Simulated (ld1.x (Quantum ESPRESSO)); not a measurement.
# Sulfur: generating and testing a PAW potential

Aim: build the potential from the settings below, then test how well it stands in for the atom: other configurations, scattering, ghost states and the plane-wave cutoff that it needs.

The numbers are computed with ld1.x (Quantum ESPRESSO) 7.5 (PBE, scalar-relativistic, spin-unpolarised reference atom).

**1. The design**

Typed settings, in words:

```json
{
  "element": "sulfur (S, Z = 16)",
  "type": "PAW",
  "frozen core": "[He]",
  "valence charge": "14",
  "reference configuration": "2s2 2p6 3s2 3p4",
  "partial waves": "2s (bound): rcut 0.90, rcutus 0.95 bohr; 3s (bound): rcut 0.90, rcutus 0.95 bohr; 2p (bound): rcut 0.65, rcutus 0.75 bohr; 3p (bound): rcut 0.65, rcutus 0.75 bohr; 3d channel at 0.45 Ry: rcut 0.85, rcutus 0.95 bohr; 3d channel at 1.15 Ry: rcut 0.85, rcutus 0.95 bohr",
  "local potential": "all-electron potential smoothed inside 0.70 bohr (lloc = -1)",
  "core correction": "Bessel-smoothed model core, default radius (core density twice the valence density)",
  "augmentation charge": "PSQ, inside the norm-conserving radii"
}
```

The nodes and maxima of the atom's own shells, from an earlier all-electron run, set the scale for the radii.

All-electron outer shells of the reference configuration (PBE, scalar-relativistic, ld1.x):

```
shell  level (eV)  outermost node (bohr)  outermost maximum (bohr)
   1s    -2405.94                      –                      0.06
   2s     -211.71                   0.13                      0.39
   2p     -156.51                      –                      0.33
   3s      -17.26                   0.60                      1.40
   3p       -7.01                   0.58                      1.61
```

**2. Generating the potential**

The input, S.in:

```
 &input
   title='S', zed=16., rel=1, dft='PBE', iswitch=3,
   config='[Ne] 3s2 3p4 3d-2',
   nld=3, rlderiv=1.05, eminld=-18.0, emaxld=5.0, deld=0.04
 /
 &inputp
   pseudotype=3, lpaw=.true., tm=.true., lloc=-1, rcloc=0.70,
   nlcc=.true., new_core_ps=.true.,
   which_augfun='PSQ', rmatch_augfun_nc=.true.,
   file_pseudopw='S.UPF', file_wfcaegen='ae.wfc', file_wfcncgen='nc.wfc', file_beta='beta', file_chi='chi', file_wfcusgen='us.wfc'
 /
6
2S  1  0   2.00   0.00  0.90  0.95  0.0
3S  2  0   2.00   0.00  0.90  0.95  0.0
2P  2  1   6.00   0.00  0.65  0.75  0.0
3P  3  1   4.00   0.00  0.65  0.75  0.0
3D  3  2  -2.00   0.45  0.85  0.95  0.0
3D  3  2  -2.00   1.15  0.85  0.95  0.0
 &test
   configts(1)='2s2 2p6 3s2 3p4'
 /
```

On the command line:

```console
ld1.x < S.in > S.out
```

Output in S.out (without the banner and most projector matrices):

```text
     Program LD1 v.7.5
     --------------------------- All-electron run ----------------------------

     S
     scalar relativistic calculation

     atomic number is 16.00
     dft =PBE   lsd =0 sic =0 latt =0  beta=0.20 tr2=1.0E-14
     Exchange-correlation= PBE
                           (   1   4   3   4   0   0   0)
     mesh =1151 r(mesh) =  99.72449 a.u. xmin = -7.00 dx = 0.01250
     1 Ry =  13.60569312 eV, c = 137.03599908

     n l     nl                  e(Ry)          e(Ha)          e(eV)
     1 0     1S 1( 2.00)      -176.8331       -88.4165     -2405.9365
     2 0     2S 1( 2.00)       -15.5603        -7.7802      -211.7088
     2 1     2P 1( 6.00)       -11.5030        -5.7515      -156.5061
     3 0     3S 1( 2.00)        -1.2683        -0.6342       -17.2564
     3 1     3P 1( 4.00)        -0.5151        -0.2576        -7.0088

     final scf error:  6.2E-15 reached in  25 iterations

     Etot =    -798.093270 Ry,    -399.046635 Ha,  -10858.612115 eV

     Ekin =     801.127734 Ry,     400.563867 Ha,   10899.898095 eV
     Encl =   -1902.852675 Ry,    -951.426337 Ha,  -25889.629551 eV
     Eh   =     354.564312 Ry,     177.282156 Ha,    4824.093217 eV
     Exc  =     -50.932640 Ry,     -25.466320 Ha,    -692.973876 eV

     normalization and overlap integrals

     s(1S/1S) =  1.000000  <r> =   0.0969  <r2> =    0.0126  r(max) =   0.0633
     s(2S/2S) =  1.000000  <r> =   0.4790  <r2> =    0.2731  r(max) =   0.3877
     s(2P/2P) =  1.000000  <r> =   0.4425  <r2> =    0.2449  r(max) =   0.3254
     s(3S/3S) =  1.000000  <r> =   1.6944  <r2> =    3.3424  r(max) =   1.4048
     s(3P/3P) =  1.000000  <r> =   2.0716  <r2> =    5.1763  r(max) =   1.6119

     ------------------------ End of All-electron run ------------------------

     --------------------- Generating PAW atomic setup --------------------

      Generating local potential from pseudized AE potential:
      Matching radius rcloc =   0.7000

      Local pseudo, rcloc= 0.706 Estimated cut-off energy=    47.81 Ry

      Computing core charge for nlcc:

       r > 0.13 : true rho core
      Core charge pseudized with two Bessel functions
      Integrated core pseudo-charge :   1.67
      Wfc-us  2S rcutus= 0.954  Estimated cut-off energy=    60.39 Ry
      Wfc-us  3S rcutus= 0.954  Estimated cut-off energy=   127.63 Ry
      Wfc-us  2P rcutus= 0.743  Estimated cut-off energy=   149.18 Ry
      Wfc-us  3P rcutus= 0.743  Estimated cut-off energy=   284.74 Ry
      Wfc-us  3D rcutus= 0.954  Estimated cut-off energy=   116.20 Ry
      Wfc-us  3D rcutus= 0.954  Estimated cut-off energy=   117.09 Ry

     Required augmentation: PSQ   radius:    0.950000

     Q pseudized with Bessel functions
     Expected ecutrho=    1052.4238 due to l1=  1   l2=  2

     Estimated PAW energy = -323.712355 Ryd

     The PAW screened D coefficients
    -2.35767     5.66169     0.00000     0.00000     0.00000     0.00000
     5.66169     3.06640     0.00000     0.00000     0.00000     0.00000
     0.00000     0.00000   -10.24496    -2.05574     0.00000     0.00000
     0.00000     0.00000    -2.05574    -1.78789     0.00000     0.00000
     0.00000     0.00000     0.00000     0.00000    -0.09482    -0.09737
     0.00000     0.00000     0.00000     0.00000    -0.09737    -0.09960

     The PAW descreened D coefficients (US)
     4.33507    -1.59697     0.00000     0.00000     0.00000     0.00000
    -1.59697    -4.62777     0.00000     0.00000     0.00000     0.00000
     0.00000     0.00000     2.01990    -1.56430     0.00000     0.00000
     0.00000     0.00000    -1.56430    -3.14063     0.00000     0.00000
     0.00000     0.00000     0.00000     0.00000     0.23603     0.24304
     0.00000     0.00000     0.00000     0.00000     0.24304     0.25097

     ------------------- End of pseudopotential generation -------------------

     [... the all-electron block is printed once more ...]


     Computing logarithmic derivative in   1.04726
     Computing logarithmic derivative in   1.04726
     Computing the partial wave expansion
     R is outside the sphere for l=    0 j= 0.00
     R is outside the sphere for l=    0 j= 0.00
     R is outside the sphere for l=    1 j= 0.00
     R is outside the sphere for l=    1 j= 0.00
     R is outside the sphere for l=    2 j= 0.00
     R is outside the sphere for l=    2 j= 0.00

     ---------------------- Testing the pseudopotential ----------------------

     S
     scalar relativistic calculation

     atomic number is 16.00   valence charge is 14.00
     dft = SLA  PW   PBX  PBC   lsd =0 sic =0 latt =0  beta=0.20 tr2=1.0E-14
     mesh =1151 r(mesh) =  99.72449 xmin = -7.00 dx = 0.01250

     n l     nl             e AE (Ry)        e PS (Ry)    De AE-PS (Ry)
     1 0     2S   1( 2.00)      -15.56031      -15.55980       -0.00051
     2 1     2P   1( 6.00)      -11.50299      -11.50244       -0.00054
     2 0     3S   1( 2.00)       -1.26832       -1.26832       -0.00001
     3 1     3P   1( 4.00)       -0.51514       -0.51509       -0.00005

     eps = 6.7E-16  iter =  8

     Etot =    -798.093270 Ry,    -399.046635 Ha,  -10858.612115 eV
     Etotps =  -323.712169 Ry,    -161.856084 Ha,   -4404.328428 eV

     Ekin =     312.104692 Ry,     156.052346 Ha,    4246.400658 eV
     Encl =    -792.816249 Ry,    -396.408124 Ha,  -10786.814582 eV
     Ehrt =     207.932896 Ry,     103.966448 Ha,    2829.071178 eV
     Ecxc =     -50.933508 Ry,     -25.466754 Ha,    -692.985681 eV
     (Ecc =     -13.242647 Ry,      -6.621324 Ha,    -180.175394 eV)

     ---------------------- End of pseudopotential test ----------------------
```

Wall time 2 s (1 thread of Neoverse-V2, shared host). This counts the later configuration tests of the new file too.

All-electron and pseudo partial waves u(r) = r·R(r), from the program's wave files:

| r (bohr) | 3s AE | 3s PS | 2p AE | 2p PS |
| --- | --- | --- | --- | --- |
| 0.047 | -0.2182 | 0.2656 | 0.2006 | 0.0329 |
| 0.095 | -0.1240 | 0.5167 | 0.5709 | 0.1300 |
| 0.142 | 0.0500 | 0.7252 | 0.9118 | 0.2757 |
| 0.190 | 0.2147 | 0.8853 | 1.1756 | 0.4579 |
| 0.237 | 0.3296 | 0.9814 | 1.3423 | 0.6479 |
| 0.285 | 0.3928 | 1.0142 | 1.4293 | 0.8318 |
| 0.332 | 0.4065 | 0.9846 | 1.4494 | 0.9833 |
| 0.380 | 0.3805 | 0.8989 | 1.4210 | 1.0946 |
| 0.427 | 0.3258 | 0.7719 | 1.3600 | 1.1541 |
| 0.475 | 0.2489 | 0.6120 | 1.2761 | 1.1642 |
| 0.522 | 0.1605 | 0.4401 | 1.1819 | 1.1306 |
| 0.570 | 0.0630 | 0.2622 | 1.0800 | 1.0628 |
| 0.617 | -0.0350 | 0.0962 | 0.9797 | 0.9763 |
| 0.665 | -0.1339 | -0.0572 | 0.8799 | 0.8800 |
| 0.712 | -0.2272 | -0.1879 | 0.7871 | 0.7871 |
| 0.760 | -0.3170 | -0.3010 | 0.6985 | 0.6985 |
| 0.807 | -0.3984 | -0.3936 | 0.6185 | 0.6185 |
| 0.855 | -0.4741 | -0.4735 | 0.5442 | 0.5442 |
| 0.902 | -0.5407 | -0.5408 | 0.4784 | 0.4784 |
| 0.950 | -0.6012 | -0.6012 | 0.4183 | 0.4183 |
| 0.997 | -0.6529 | -0.6529 | 0.3660 | 0.3660 |
| 1.045 | -0.6986 | -0.6986 | 0.3187 | 0.3187 |
| 1.092 | -0.7364 | -0.7364 | 0.2778 | 0.2778 |
| 1.140 | -0.7682 | -0.7682 | 0.2410 | 0.2410 |
| 1.187 | -0.7933 | -0.7933 | 0.2094 | 0.2094 |
| 1.235 | -0.8130 | -0.8130 | 0.1812 | 0.1812 |

(Part 1 of 2 ends here.)
